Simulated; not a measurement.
# BaCu3: one candidate of a structure search, part 2 of 2

Where does this trial cell of BaCu3 go when cell and atoms are let free?

DFT PBE, scalar-relativistic, plane waves, PAW.

## Step 4: Coarse relaxation, continued

The end of the coarse run is made exact in the group found at a tolerance of 0.06 Å and reduced to its primitive cell.

input.yaml

```yaml
crystal:
  lattice:
    - [5.6145130684, 0.0, 0.0]
    - [-2.8072565342, 4.8623109471, 0.0]
    - [0.0, 0.0, 3.3970773291]
  atoms:
    - { symbol: Ba, position: [0.0, 0.0, 0.0] }
    - { symbol: Cu, position: [0.5, 0.0, 0.0] }
    - { symbol: Cu, position: [0.0, 0.5, 0.0] }
    - { symbol: Cu, position: [0.5, 0.5, 0.0] }
basis:
  ecutwfc: 420
kpoints:
  mp_grid: { grid: [6, 6, 6] }
hamiltonian:
  xc: pbe
scf:
  occupations: { method: gaussian, width: 0.1 }
  lower_state_search: "off"
output:
  forces: true
  stress: true
  eigenvalues: true
relax:
  adjacent_minimum: "off"
  f_tol: 0.04
  max_steps: 70
  cell: { stress_tol: 0.4 }
```

Run with:

```console
$ dft run input.yaml --threads 1 --pin off --max-ram 2560MiB --backend cpu --events-out ev --progress --plain --runs-dir out
```

Output, cut to the lines that bear on the results:

```text
[...]
relax step   5: F+E_penalty+E_count = -25821.87693747 eV  Δ(F+E_penalty+E_count) = +1.148e-3 eV  max|allowed force component| = 1.933e-28 eV/Å  Δτ_max = 0.0000 Å  P = +0.033 GPa  Ω = 88.454 Å³  stress off target by 8.56e-2 GPa  SCF on the basis re-selected at this cell (its energy is not [...]
SCF converged after 6 iterations
Free energy (F): -25821.876937 eV
[...]
E sigma→0 (E₀):  -25821.871608 eV
[...]
  cell:  # Å, volume = 88.4538 Å³
    - [5.627508964392055, 1.6921421468488943e-34, 0.0]
    - [-2.8137544821960274, 4.873565723188178, 0.0]
    - [0.0, 0.0, 3.2251777158711836]
  atoms:
    - { symbol: Ba, position: [-4.86428410766612e-36, 2.06298717546745e-36, 0.0] }
    - { symbol: Cu, position: [0.49999999999999994, -1.2377923052804729e-36, 0.0] }
    - { symbol: Cu, position: [2.7755575615628914e-17, 0.5, 0.0] }
    - { symbol: Cu, position: [0.5, 0.5, 0.0] }
```

Wall time 28 s (1 thread of Intel Xeon at 2.80GHz (Skylake/Cascade Lake), shared host); peak memory 0.48 GiB.

## Step 5: Relaxation on the finer mesh

The end of the coarse run is made exact in the group found at a tolerance of 0.06 Å and reduced to its primitive cell.

input.yaml

```yaml
crystal:
  lattice:
    - [5.6275089644, 0.0, 0.0]
    - [-2.8137544822, 4.8735657232, 0.0]
    - [0.0, 0.0, 3.2251777159]
  atoms:
    - { symbol: Ba, position: [0.0, 0.0, 0.0] }
    - { symbol: Cu, position: [0.5, 0.0, 0.0] }
    - { symbol: Cu, position: [0.0, 0.5, 0.0] }
    - { symbol: Cu, position: [0.5, 0.5, 0.0] }
basis:
  ecutwfc: 420
kpoints:
  mp_grid: { grid: [12, 12, 14] }
hamiltonian:
  xc: pbe
scf:
  occupations: { method: gaussian, width: 0.1 }
output:
  forces: true
  stress: true
  eigenvalues: true
relax:
  adjacent_minimum: "off"
  f_tol: 0.01
  max_steps: 80
  cell: { stress_tol: 0.05 }
```

Run with:

```console
$ dft run input.yaml --threads 1 --pin off --max-ram 2560MiB --backend cpu --events-out ev --progress --plain --runs-dir out
```

Output:

```text
Warning: RAYON_NUM_THREADS=1 ignored (pool sized by the plan → 1); use --threads N
[... 9 set-up lines as earlier in the session ...]
Crystal: 4 atoms, lattice volume = 88.454 Å³
Basis set: ecut = 420 eV, 1763 PW (Γ), exchange–correlation on 80×80×48 points (8 copies of the dense FFT grid, shifted against one another)
Bands: 41, of which v1, the nominal top of the filled ones, is band 34 counted from 1 (33 counted from 0)
Symmetry: 24 space group operations
Space group: P6/mmm (ITA 191), of the structure as read, at distance tolerance 4.5e-5 Å
k-points: 152 of 2016
[... 8 set-up lines as earlier in the session ...]
SCF iter   1: F=—  HF=-25821.859368 eV  |F-HF|=—  |Δ(HF+E_count)|=         —  Δρ=4.24e-3  dr2=3.71e-2  ethr=1.77e-3  ⟨swp⟩=9.3  Hψ=30967  notcnv=0  defer=1
preconditioner: auto → Kerker (q_TF=auto, 2.605 Å⁻¹)  [metal: Δε(μ)=0.007 eV  Ē_g=7.306 eV  σ=0.100 eV  W_gap=0.04  n_scr=32 (ndim 8)  ℏωp=25.3 eV  f_vac=0.000  D(μ)=1.89/eV (n_scr^D=8)]
SCF iter   2: F=—  HF=-25821.854192 eV  |F-HF|=—  |Δ(HF+E_count)|=   5.18e-3  Δρ=2.56e-3  dr2=2.13e-2  ethr=5.53e-5  ⟨swp⟩=2.1  Hψ=8215  notcnv=0  defer=74
SCF iter   3: F=—  HF=-25821.849340 eV  |F-HF|=—  |Δ(HF+E_count)|=   4.85e-3  Δρ=2.21e-3  dr2=4.37e-3  ethr=3.18e-5  ⟨swp⟩=2.1  Hψ=9744  notcnv=0  defer=74
SCF iter   4: F=—  HF=-25821.847869 eV  |F-HF|=—  |Δ(HF+E_count)|=   1.47e-3  Δρ=6.85e-4  dr2=5.13e-4  ethr=6.52e-6  ⟨swp⟩=2.0  Hψ=10618  notcnv=0  defer=74
SCF iter   5: F=—  HF=-25821.847833 eV  |F-HF|=—  |Δ(HF+E_count)|=   3.68e-5  Δρ=1.28e-4  dr2=2.16e-5  ethr=7.66e-7  ⟨swp⟩=2.1  Hψ=9952  notcnv=0  defer=74
SCF iter   6: F=—  HF=-25821.847822 eV  |F-HF|=—  |Δ(HF+E_count)|=   1.08e-5  Δρ=5.00e-5  dr2=3.24e-6  ethr=3.23e-8  ⟨swp⟩=2.0  Hψ=10910  notcnv=0  defer=106
SCF iter   7: F=—  HF=-25821.847823 eV  |F-HF|=—  |Δ(HF+E_count)|=   1.20e-6  Δρ=4.18e-5  dr2=1.56e-6  ethr=4.84e-9  ⟨swp⟩=2.1  Hψ=10938  notcnv=0  defer=106
SCF iter   8: F=—  HF=-25821.847823 eV  |F-HF|=—  |Δ(HF+E_count)|=   4.04e-8  Δρ=8.92e-6  dr2=9.35e-8  ethr=1.49e-10  ⟨swp⟩=10.9  Hψ=33809  notcnv=0
SCF iter   9: F=-25821.847823 eV  HF=-25821.847823 eV  |F-HF|=3.35e-10  |Δ(HF+E_count)|=   1.32e-8  Δρ=1.91e-6  dr2=5.27e-9  ethr=1.40e-10  ⟨swp⟩=4.8  Hψ=22606  notcnv=0
SCF 1 converged in 9 iterations: F = -25821.847823 eV  dr2 = 5.27e-9
relax step   1: F+E_penalty+E_count = -25821.84782291 eV  Δ(F+E_penalty+E_count) = +0.000e0 eV  max|allowed force component| = 3.892e-29 eV/Å  Δτ_max = 0.0000 Å  P = +0.123 GPa  Ω = 88.454 Å³  (9 SCF iters, dr2 threshold 1.00e-7 eV, accepted)
Crystal: 4 atoms, lattice volume = 89.324 Å³
[... 2 set-up lines as earlier in the session ...]
iter 1 solved again at ethr=1.91e-5 eV; its pass at ethr=3.10e-3 eV (dr2=1.28e-2 eV) is discarded
SCF iter   1: F=—  HF=-25821.851992 eV  |F-HF|=—  |Δ(HF+E_count)|=         —  Δρ=3.63e-3  dr2=1.29e-2  ethr=1.91e-5  ⟨swp⟩=2.7  Hψ=32376  notcnv=0
preconditioner: auto → Kerker (q_TF=auto, 2.601 Å⁻¹)  [metal: Δε(μ)=0.028 eV  Ē_g=7.299 eV  σ=0.100 eV  W_gap=0.16  n_scr=32 (ndim 8)  ℏωp=25.2 eV  f_vac=0.000  D(μ)=1.78/eV (n_scr^D=6)]
SCF iter   2: F=—  HF=-25821.850325 eV  |F-HF|=—  |Δ(HF+E_count)|=   1.67e-3  Δρ=8.86e-4  dr2=2.09e-3  ethr=1.91e-5  ⟨swp⟩=2.5  Hψ=9087  notcnv=0
SCF iter   3: F=—  HF=-25821.849852 eV  |F-HF|=—  |Δ(HF+E_count)|=   4.73e-4  Δρ=7.26e-4  dr2=1.20e-3  ethr=3.13e-6  ⟨swp⟩=2.6  Hψ=10502  notcnv=0
SCF iter   4: F=—  HF=-25821.849615 eV  |F-HF|=—  |Δ(HF+E_count)|=   2.36e-4  Δρ=2.79e-4  dr2=1.04e-4  ethr=1.80e-6  ⟨swp⟩=2.4  Hψ=9271  notcnv=0
SCF iter   5: F=—  HF=-25821.849575 eV  |F-HF|=—  |Δ(HF+E_count)|=   4.08e-5  Δρ=6.01e-5  dr2=5.33e-6  ethr=1.55e-7  ⟨swp⟩=2.0  Hψ=10298  notcnv=0
SCF iter   6: F=—  HF=-25821.849577 eV  |F-HF|=—  |Δ(HF+E_count)|=   2.24e-6  Δρ=1.98e-5  dr2=5.84e-7  ethr=7.96e-9  ⟨swp⟩=2.0  Hψ=10953  notcnv=0
SCF iter   7: F=-25821.849577 eV  HF=-25821.849577 eV  |F-HF|=3.25e-9  |Δ(HF+E_count)|=   1.01e-7  Δρ=6.53e-6  dr2=6.64e-8  ethr=5.97e-10  ⟨swp⟩=7.0  Hψ=28168  notcnv=0
SCF 2 converged in 7 iterations: F = -25821.849577 eV  dr2 = 6.64e-8
relax step   2: F+E_penalty+E_count = -25821.84957697 eV  Δ(F+E_penalty+E_count) = -1.754e-3 eV  max|allowed force component| = 1.020e-28 eV/Å  Δτ_max = 0.0000 Å  P = +0.022 GPa  Ω = 89.324 Å³  energy of the carried Pulay correction = -1.922e-4 eV  (7 SCF iters, dr2 threshold 4.00e-7 eV, accepted)
Crystal: 4 atoms, lattice volume = 90.069 Å³
Basis set: ecut = 420 eV, 1775 PW (Γ), exchange–correlation on 80×80×48 points (8 copies of the dense FFT grid, shifted against one another)
iter 1 solved again at ethr=1.51e-5 eV; its pass at ethr=3.10e-3 eV (dr2=1.01e-2 eV) is discarded
SCF iter   1: F=—  HF=-25821.852199 eV  |F-HF|=—  |Δ(HF+E_count)|=         —  Δρ=3.09e-3  dr2=1.02e-2  ethr=1.51e-5  ⟨swp⟩=3.0  Hψ=32684  notcnv=0
preconditioner: auto → Kerker (q_TF=auto, 2.597 Å⁻¹)  [metal: Δε(μ)=0.035 eV  Ē_g=7.289 eV  σ=0.100 eV  W_gap=0.19  n_scr=32 (ndim 8)  ℏωp=25.1 eV  f_vac=0.000  D(μ)=1.64/eV (n_scr^D=6)]
SCF iter   2: F=—  HF=-25821.850872 eV  |F-HF|=—  |Δ(HF+E_count)|=   1.33e-3  Δρ=8.85e-4  dr2=2.07e-3  ethr=1.51e-5  ⟨swp⟩=2.5  Hψ=10366  notcnv=0
SCF iter   3: F=—  HF=-25821.850418 eV  |F-HF|=—  |Δ(HF+E_count)|=   4.54e-4  Δρ=7.21e-4  dr2=1.15e-3  ethr=3.09e-6  ⟨swp⟩=2.6  Hψ=10150  notcnv=0
SCF iter   4: F=—  HF=-25821.850191 eV  |F-HF|=—  |Δ(HF+E_count)|=   2.28e-4  Δρ=2.73e-4  dr2=8.47e-5  ethr=1.71e-6  ⟨swp⟩=2.4  Hψ=9363  notcnv=0
SCF iter   5: F=—  HF=-25821.850158 eV  |F-HF|=—  |Δ(HF+E_count)|=   3.27e-5  Δρ=5.10e-5  dr2=3.99e-6  ethr=1.26e-7  ⟨swp⟩=2.0  Hψ=10643  notcnv=0
SCF iter   6: F=—  HF=-25821.850160 eV  |F-HF|=—  |Δ(HF+E_count)|=   2.05e-6  Δρ=1.86e-5  dr2=5.05e-7  ethr=5.96e-9  ⟨swp⟩=2.0  Hψ=11011  notcnv=0
SCF iter   7: F=-25821.850160 eV  HF=-25821.850160 eV  |F-HF|=6.17e-9  |Δ(HF+E_count)|=   1.55e-7  Δρ=6.19e-6  dr2=6.84e-8  ethr=1.94e-10  ⟨swp⟩=7.9  Hψ=29556  notcnv=0
SCF 3 converged in 7 iterations: F = -25821.850160 eV  dr2 = 6.84e-8
relax step   3: F+E_penalty+E_count = -25821.85016000 eV  Δ(F+E_penalty+E_count) = -5.830e-4 eV  max|allowed force component| = 5.049e-29 eV/Å  Δτ_max = 0.0000 Å  P = +0.048 GPa  Ω = 90.069 Å³  energy of the carried Pulay correction = -3.467e-4 eV  (7 SCF iters, dr2 threshold 1.30e-7 eV, accepted)
Crystal: 4 atoms, lattice volume = 90.173 Å³
iter 1 solved again at ethr=1.41e-7 eV; its pass at ethr=3.10e-3 eV (dr2=9.42e-5 eV) is discarded
SCF iter   1: F=—  HF=-25821.850196 eV  |F-HF|=—  |Δ(HF+E_count)|=         —  Δρ=4.17e-4  dr2=1.21e-4  ethr=1.41e-7  ⟨swp⟩=3.0  Hψ=30447  notcnv=0
preconditioner: auto → Kerker (q_TF=auto, 2.597 Å⁻¹)  [metal: Δε(μ)=0.043 eV  Ē_g=7.250 eV  σ=0.100 eV  W_gap=0.24  n_scr=32 (ndim 8)  ℏωp=25.0 eV  f_vac=0.000  D(μ)=1.60/eV (n_scr^D=6)]
SCF iter   2: F=—  HF=-25821.850187 eV  |F-HF|=—  |Δ(HF+E_count)|=   8.89e-6  Δρ=7.47e-5  dr2=6.53e-6  ethr=1.41e-7  ⟨swp⟩=2.0  Hψ=9885  notcnv=0
SCF iter   3: F=—  HF=-25821.850158 eV  |F-HF|=—  |Δ(HF+E_count)|=   2.93e-5  Δρ=6.37e-5  dr2=4.76e-6  ethr=9.74e-9  ⟨swp⟩=2.0  Hψ=11209  notcnv=0
SCF iter   4: F=—  HF=-25821.850157 eV  |F-HF|=—  |Δ(HF+E_count)|=   6.61e-7  Δρ=2.00e-5  dr2=4.19e-7  ethr=7.11e-9  ⟨swp⟩=2.2  Hψ=9027  notcnv=0
SCF iter   5: F=—  HF=-25821.850157 eV  |F-HF|=—  |Δ(HF+E_count)|=   6.58e-9  Δρ=4.60e-6  dr2=3.56e-8  ethr=6.25e-10  ⟨swp⟩=2.0  Hψ=10649  notcnv=0
SCF iter   6: F=-25821.850157 eV  HF=-25821.850157 eV  |F-HF|=5.21e-9  |Δ(HF+E_count)|=   6.33e-9  Δρ=2.04e-6  dr2=6.78e-9  ethr=2.03e-11  ⟨swp⟩=5.9  Hψ=24995  notcnv=0
SCF 4 converged in 6 iterations: F = -25821.850157 eV  dr2 = 6.78e-9
relax step   4: F+E_penalty+E_count = -25821.85015731 eV  Δ(F+E_penalty+E_count) = +2.684e-6 eV  max|allowed force component| = 8.677e-30 eV/Å  Δτ_max = 0.0000 Å  P = -0.013 GPa  Ω = 90.173 Å³  energy of the carried Pulay correction = -3.736e-4 eV  (6 SCF iters, dr2 threshold 1.36e-8 eV, accepted)
Initial wavefunctions: pseudopotential atomic-orbital guess (no wavefunctions were taken with the density)
iter 1 solved again at ethr=1.25e-7 eV; its pass at ethr=3.10e-3 eV (dr2=8.38e-5 eV) is discarded
SCF iter   1: F=—  HF=-25821.848792 eV  |F-HF|=—  |Δ(HF+E_count)|=         —  Δρ=4.04e-4  dr2=3.43e-6  ethr=1.25e-7  ⟨swp⟩=3.9  Hψ=49820  notcnv=0
preconditioner: auto → Kerker (q_TF=auto, 2.597 Å⁻¹)  [metal: Δε(μ)=0.044 eV  Ē_g=7.247 eV  σ=0.100 eV  W_gap=0.24  n_scr=32 (ndim 8)  ℏωp=25.0 eV  f_vac=0.000  D(μ)=1.59/eV (n_scr^D=6)]
SCF iter   2: F=—  HF=-25821.850069 eV  |F-HF|=—  |Δ(HF+E_count)|=   1.28e-3  Δρ=2.05e-4  dr2=8.25e-7  ethr=5.12e-9  ⟨swp⟩=2.0  Hψ=11235  notcnv=0
SCF iter   3: F=—  HF=-25821.850495 eV  |F-HF|=—  |Δ(HF+E_count)|=   4.26e-4  Δρ=9.95e-6  dr2=2.00e-8  ethr=1.23e-9  ⟨swp⟩=2.0  Hψ=9969  notcnv=0
SCF iter   4: F=—  HF=-25821.850496 eV  |F-HF|=—  |Δ(HF+E_count)|=   6.75e-7  Δρ=5.01e-6  dr2=1.54e-8  ethr=2.99e-11  ⟨swp⟩=2.1  Hψ=11332  notcnv=0
SCF iter   5: F=—  HF=-25821.850496 eV  |F-HF|=—  |Δ(HF+E_count)|=   1.45e-8  Δρ=1.17e-6  dr2=2.03e-9  ethr=2.30e-11  ⟨swp⟩=2.1  Hψ=9743  notcnv=0
SCF iter   6: F=—  HF=-25821.850496 eV  |F-HF|=—  |Δ(HF+E_count)|=  4.00e-11  Δρ=3.14e-7  dr2=1.57e-10  ethr=3.03e-12  ⟨swp⟩=2.4  Hψ=10559  notcnv=0
SCF iter   7: F=—  HF=-25821.850496 eV  |F-HF|=—  |Δ(HF+E_count)|=  1.09e-11  Δρ=4.00e-7  dr2=1.31e-10  ethr=1.00e-12  ⟨swp⟩=6.2  Hψ=27155  notcnv=0
SCF iter   8: F=-25821.850496 eV  HF=-25821.850496 eV  |F-HF|=2.91e-11  |Δ(HF+E_count)|=  7.28e-12  Δρ=1.40e-7  dr2=1.72e-11  ethr=1.00e-12  ⟨swp⟩=3.8  Hψ=23258  notcnv=0
SCF 5 converged in 8 iterations: F = -25821.850496 eV  dr2 = 1.72e-11
relax step   5: F+E_penalty+E_count = -25821.85049598 eV  Δ(F+E_penalty+E_count) = -3.387e-4 eV  max|allowed force component| = 1.026e-29 eV/Å  Δτ_max = 0.0000 Å  P = -0.016 GPa  Ω = 90.173 Å³  stress off target by 2.01e-2 GPa  SCF on the basis re-selected at this cell (its energy is not comparable with the rows above)  (8 SCF iters)
basis re-selected at this cell: Δ(F+E_penalty+E_count) = -3.387e-4 eV, ΔP = -0.003 GPa vs the last step (what re-selecting the basis moved, of the pressure what is left beyond the Pulay correction that the steps carried, after the strain that the cell walked since its last selection, with what the two solves' SCF thresholds leave and, on support functions, any second-order correction that the steps lacked; it is no measure of the basis error at this ecutwfc). This SCF's stress stands 2.01e-2 GPa from its target on what of the cell is left free (relax.cell.stress_tol is 5.00e-2 GPa) and its largest allowed force component is 1.03e-29 eV/Å (relax.f_tol is 1.00e-2 eV/Å): within both
SCF converged after 8 iterations
Free energy (F): -25821.850496 eV
Harris-Foulkes:  -25821.850496 eV  (|F-HF|=2.91e-11)
Internal energy: -25821.842546 eV  (E = F + TS)
E sigma→0 (E₀):  -25821.846521 eV
Entropy (-TS):   -0.007950 eV (-1.988 meV/atom)
Fermi energy:    10.375986 eV
--- Per-component energies (eV) ---
  E_band       = -1475.529823
  E_kinetic    = 1069.482175
  E_local      = -16589.859806  (includes V_loc(G=0)·N_el)
  E_nonlocal   = 1240.007369
  E_hartree    = 7348.155633
  E_xc         = -432.062390
  E_vxc        = -476.076624  (∫ρ·V_xc dr)
  E_paw        = -10227.648635  (= ΣΔE_a)
  E_vpaw       = -1415.394299  (= ΣTr[D̂ρ^β])
  E_aug_tail   = 0.000782  (compensation charges beyond the density's cutoff)
  E_ewald      = -8229.917673
  E_smearing   = -0.007950  (= −TS)
  E_closure    = 0.000000  (closes the sum)
  Σ components = -25821.850496   (vs F -25821.850496, Δ=0.00e0)
--- Forces (eV/Å), atoms counted from 1 ---
  atom   1  Ba     0.00000000     0.00000000     0.00000000
  atom   2  Cu     0.00000000     0.00000000     0.00000000
  atom   3  Cu     0.00000000    -0.00000000     0.00000000
  atom   4  Cu     0.00000000     0.00000000     0.00000000
  max |Σ_I F_I| component: 2.63e-29 eV/Å
--- Stress (GPa, compression-positive) ---
       -0.020090       0.000000       0.000000
        0.000000      -0.020090       0.000000
        0.000000       0.000000      -0.009149
  P = ⅓ Tr σ = -0.0164 GPa (-0.164 kbar)
--- Band table (eV; the first three rows and the last of 152) ---
  k-point 0: bands = ["-102.2076", "-102.2060", "-102.2060", "-59.8136", "-59.8136", "-59.8051", "-59.5189", "-59.4988", "-59.4988", "-59.4506", "-59.4487", "-59.4487", "-18.1825", "-3.6130", "-3.6130", "-2.1588", "4.6076", "6.2802", "6.2802", "6.8846", "7.2088", "7.4970", "7.4970", "7.5006", "7.5006", "7.6752", "7.6954", "7.6954", "7.8866", "8.2431", "8.2431", "8.2724", "10.1490", "10.4276", "10.4276", "10.8045", "13.5719", "13.5719", "16.2860", "16.2860", "16.5929"]
  k-point 1: bands = ["-102.2076", "-102.2060", "-102.2060", "-59.8136", "-59.8136", "-59.8051", "-59.5189", "-59.4988", "-59.4988", "-59.4508", "-59.4487", "-59.4487", "-18.1643", "-3.5942", "-3.5942", "-2.3223", "4.6729", "6.2962", "6.2962", "6.8921", "7.2340", "7.4686", "7.4686", "7.5073", "7.5073", "7.6432", "7.7208", "7.7208", "7.8797", "8.2379", "8.2379", "8.2726", "10.2325", "10.4560", "10.4560", "11.0894", "13.5315", "13.5315", "15.7071", "15.7071", "16.5695"]
  k-point 2: bands = ["-102.2076", "-102.2060", "-102.2060", "-59.8136", "-59.8136", "-59.8051", "-59.5189", "-59.4987", "-59.4987", "-59.4510", "-59.4490", "-59.4490", "-18.1127", "-3.5411", "-3.5411", "-2.7531", "4.8596", "6.3396", "6.3396", "6.9097", "7.3060", "7.3875", "7.3875", "7.5213", "7.5213", "7.5612", "7.7998", "7.7998", "7.8607", "8.2235", "8.2235", "8.2732", "10.4656", "10.5459", "10.5459", "11.8658", "13.3368", "13.3368", "15.2150", "15.2150", "15.5598"]
  k-point 151: bands = ["-102.2067", "-102.2067", "-102.2059", "-59.8134", "-59.8092", "-59.8092", "-59.5087", "-59.5087", "-59.4988", "-59.4515", "-59.4515", "-59.4504", "-17.7801", "-4.7808", "-3.3406", "-3.3406", "7.1002", "7.2838", "7.3181", "7.3181", "7.3319", "7.3319", "7.4410", "7.4410", "7.4516", "7.6692", "7.6692", "7.6898", "7.6898", "8.0809", "8.2997", "9.6239", "9.6239", "9.6756", "9.6756", "10.8464", "13.5413", "13.5795", "13.5795", "14.5415", "14.5415"]
--- Relaxed structure (4 steps of the walk, 4 accepted, 1 SCFs on fresh bases) ---
  F+E_penalty+E_count = -25821.85049598 eV   max|allowed force component| = 1.026e-29 eV/Å   (the final SCF, on the basis selected at the relaxed cell)
  cell:  # Å, volume = 90.1728 Å³
    - [5.620485291327161, 0.0, 0.0]
    - [-2.8102426456635805, 4.867483043886104, 0.0]
    - [0.0, 0.0, 3.296075160110481]
  atoms:
    - { symbol: Ba, position: [7.492327726048757e-36, 1.6054139501662018e-35, 0.0] }
    - { symbol: Cu, position: [0.5, 9.467825859954524e-36, 0.0] }
    - { symbol: Cu, position: [0.0, 0.5, 0.0] }
    - { symbol: Cu, position: [0.5, 0.5, 0.0] }
```

Wall time 2.1 min (1 thread of Intel Xeon at 2.80GHz (Skylake/Cascade Lake), shared host); peak memory 0.73 GiB.

Relaxation path:

| step | energy from step 1 (eV/cell) | largest force component (eV/Å) | pressure (GPa) | volume (Å³) |
| --- | --- | --- | --- | --- |
| 1 | 0.0000 | 0.0000 | 0.12 | 88.45 |
| 2 | -0.0018 | 0.0000 | 0.02 | 89.32 |
| 3 | -0.0023 | 0.0000 | 0.05 | 90.07 |
| 4 | -0.0023 | 0.0000 | -0.01 | 90.17 |
| 5 | -0.0027 | 0.0000 | -0.02 | 90.17 |

Step 1 is the start. Step 5 repeats the geometry before it on a plane-wave basis chosen anew for that cell, so its energy need not be comparable with the rows above.

|  | before | after | change |
| --- | --- | --- | --- |
| a (Å) | 5.628 | 5.620 | -0.1 % |
| b (Å) | 5.628 | 5.620 | -0.1 % |
| c (Å) | 3.225 | 3.296 | +2.2 % |
| volume (Å³/atom) | 22.11 | 22.54 | +1.9 % |
| shortest distance (Å) | 2.814 | 2.810 | -0.1 % |
| space group (0.01 Å) | P6/mmm | P6/mmm | same |

Forces and stress were held to the start's 24 operations: a distortion of lower symmetry was not tested.

## Step 6: A further run, with the input changed

input.yaml

```yaml
crystal:
  lattice:
    - [3.9343397, 0.0, 0.0]
    - [-1.96716985, 3.40723813, 0.0]
    - [0.0, 0.0, 2.30725261]
  atoms:
    - { symbol: Ba, position: [0.0, 0.0, 0.0] }
    - { symbol: Cu, position: [0.5, 0.0, 0.0] }
    - { symbol: Cu, position: [0.0, 0.5, 0.0] }
    - { symbol: Cu, position: [0.5, 0.5, 0.0] }
basis:
  ecutwfc: 420
kpoints:
  mp_grid: { grid: [12, 12, 14] }
hamiltonian:
  xc: pbe
scf:
  occupations: { method: gaussian, width: 0.1 }
  max_iter: 100
output:
  forces: true
  eigenvalues: true
  stress: true
```

Run with:

```console
$ dft run input.yaml --threads 1 --pin off --max-ram 2560MiB --backend cpu --events-out ev --progress --plain --runs-dir out
```

Output, cut to the lines that bear on the results:

```text
Warning: RAYON_NUM_THREADS=1 ignored (pool sized by the plan → 1); use --threads N
[...]
[... 4 set-up lines as earlier in the session ...]
[...]
Crystal: 4 atoms, lattice volume = 30.929 Å³
[...]
--- Forces (eV/Å), atoms counted from 1 ---
  atom   1  Ba    -0.00000000    -0.00000000     0.00000000
  atom   2  Cu    -0.00000000    -0.00000000     0.00000000
  atom   3  Cu     0.00000000     0.00000000     0.00000000
  atom   4  Cu    -0.00000000     0.00000000     0.00000000
[...]
--- Stress (GPa, compression-positive) ---
      663.616173       0.000000       0.000000
        0.000000     663.616173       0.000000
        0.000000       0.000000     298.416290
  P = ⅓ Tr σ = 541.8829 GPa (5418.829 kbar)
--- Band table (eV; the first three rows and the last of 152) ---
[...]
```

Wall time 13 s (1 thread of Intel Xeon at 2.80GHz (Skylake/Cascade Lake), shared host); peak memory 0.5 GiB.

## Step 7: Can this result be trusted?

The program finished normally. It gives a pressure of 542 GPa, far from the sound run.

All distances are much too short, so cores begin to overlap. The shortest distance in the input is 1.97 Å, between atoms 1 (Ba) and 2 (Cu).

Fix: use the intended lattice or bond lengths.

```tsv
run	ending	energy change	pressure (GPa)	gap (eV)	force (eV/Å)	cycles	time
step 5	converged	0	0.0	0.00	0.00	-	2.1 min
altered	converged	+8.62 eV/atom	541.9	0.00	0.00	9	13 s
```

Changing the structure moves the energy by +8.62 eV/atom, and the pressure goes from 0.0 to 541.9 GPa.

## Step 8: What came out

The summary covers parts 1 to 2. Changes of volume or cell count from the first structure of part 1.

| quantity | value |
| --- | --- |
| symmetry at the end (tolerance 0.05 Å) | space group P6/mmm (No. 191) |
| conventional cell | a = 5.620 Å, b = 5.620 Å, c = 3.296 Å, α = 90.00°, β = 90.00°, γ = 120.00° |
| volume | 22.54 Å³/atom |
| energy over the elements | +0.80 eV/atom |
| gap on the mesh | none (metal) |

The symmetry goes from space group P-62m (No. 189) to space group P6/mmm (No. 191), and the volume per atom shrinks by 0.8 % from the first guess. The formation energy is positive, so the separate elements lie lower. No finished test with a distortion of lower symmetry is shown, so the end may be a saddle point.
